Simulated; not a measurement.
**revPBE/3-21G run of BH (SMILES [BH])**

What is the electronic atomisation energy of BH at revPBE/3-21G? 

The calculation is run with an electronic-structure code.

60 further runs of the same task are left out: 60 set aside as unsound or not needed.

## (1) The molecule

BH has 2 atoms, charge 0, and is taken as a singlet. As SMILES, `[BH]`. The bond length is the measured one.

Bond lengths: B1–H2 1.232 Å.

## (2) The energy at revPBE/3-21G

Input file input.yaml:

```yaml
crystal:
  periodic: [false, false, false]
  atoms:
    - {symbol: B, position_ang: [0.000000, 0.000000, 0.000000]}
    - {symbol: H, position_ang: [0.000000, 0.000000, 1.232400]}
basis:
  gaussian: {orbitals: 3-21G.json}
hamiltonian: {xc: {name: revPBE}}
accuracy: high
```

The basis set 3-21G is read from a file made from the Basis Set Exchange's data (not shown).

Run with:

```sh
$ dft run input.yaml --threads 1 --pin off --max-ram 2610MiB --events-out events.jsonl --progress --plain --runs-dir runs
```

The program printed:

```text
Warning: RAYON_NUM_THREADS=1 ignored (pool sized by the plan → 1); use --threads N
Functional definition: revPBE
  name "revPBE"
  parameter kappa = 1.245
  parameter beta = 0.06672455060314922
  exchange = pbe_x(kappa = kappa, mu = beta*pi^2/3)
  correlation = pbe_c(beta = beta)
210 factors; integrals over basis functions are off by at most 2.8e-9 eV
mean field evaluation 1: about -683.7219 eV, gradient 5.4e0 eV
mean field evaluation 2: about -683.8366 eV, gradient 1.3e0 eV
mean field evaluation 4: about -683.8322 eV, gradient 3.6e-1 eV
mean field evaluation 8: about -683.8328 eV, gradient 1.9e-4 eV
mean field -683.83278238 eV, -25.1303912339 hartree, gradient 6.7e-8 eV, S^2 0.000000; 0 other end points of the search recorded, 0 dependent functions left out
reference -683.83278445 eV, -25.1303913102 hartree; 3, 3 occupied and 8, 8 virtual orbitals, 210 factors
Total energy: -683.83278445 eV, -25.1303913102 hartree
```

It took 0.24 s on 1 thread of Arm Neoverse V1, shared host.

## (3) The B atom, same level

Input file run.yaml:

```yaml
crystal:
  periodic: [false, false, false]
  atoms:
    - {symbol: B, position_ang: [0.000000, 0.000000, 0.000000]}
basis:
  gaussian:
    orbitals: 3-21G.json
magnetization:
  spin_polarized: true
  initial_magnetization: 1
hamiltonian:
  xc: {name: revPBE}
accuracy: high
```

The basis set 3-21G is read from a file made from the Basis Set Exchange's data (not shown).

Run the same way, it converges to -24.50674 Eh (log not shown).

## (4) The H atom at the same level

Input file job.yaml:

```yaml
crystal:
  periodic: [false, false, false]
  atoms:
    - symbol: H
      position_ang: [0.000000, 0.000000, 0.000000]
basis:
  gaussian:
    orbitals: 3-21G.json
magnetization:
  spin_polarized: true
  initial_magnetization: 1
hamiltonian:
  xc: {name: revPBE}
accuracy: high
```

The basis set 3-21G is read from a file made from the Basis Set Exchange's data (not shown).

Run the same way, it converges to -0.49896 Eh (log not shown).

## (5) Results

Level: revPBE/3-21G.

| quantity | value |
| --- | --- |
| molecule: total energy | -25.13039 Eh |
| B atom: total energy | -24.50674 Eh |
| B atom: ⟨S²⟩ | 0.750 |
| H atom: total energy | -0.49896 Eh |
| H atom: ⟨S²⟩ | 0.750 |
| electronic atomisation energy | 3.393 eV |

Taking the molecule apart into free atoms costs 3.39 eV (327 kJ/mol), before zero-point energy and without spin-orbit coupling. The basis has no polarisation functions, which makes bonds too weak.
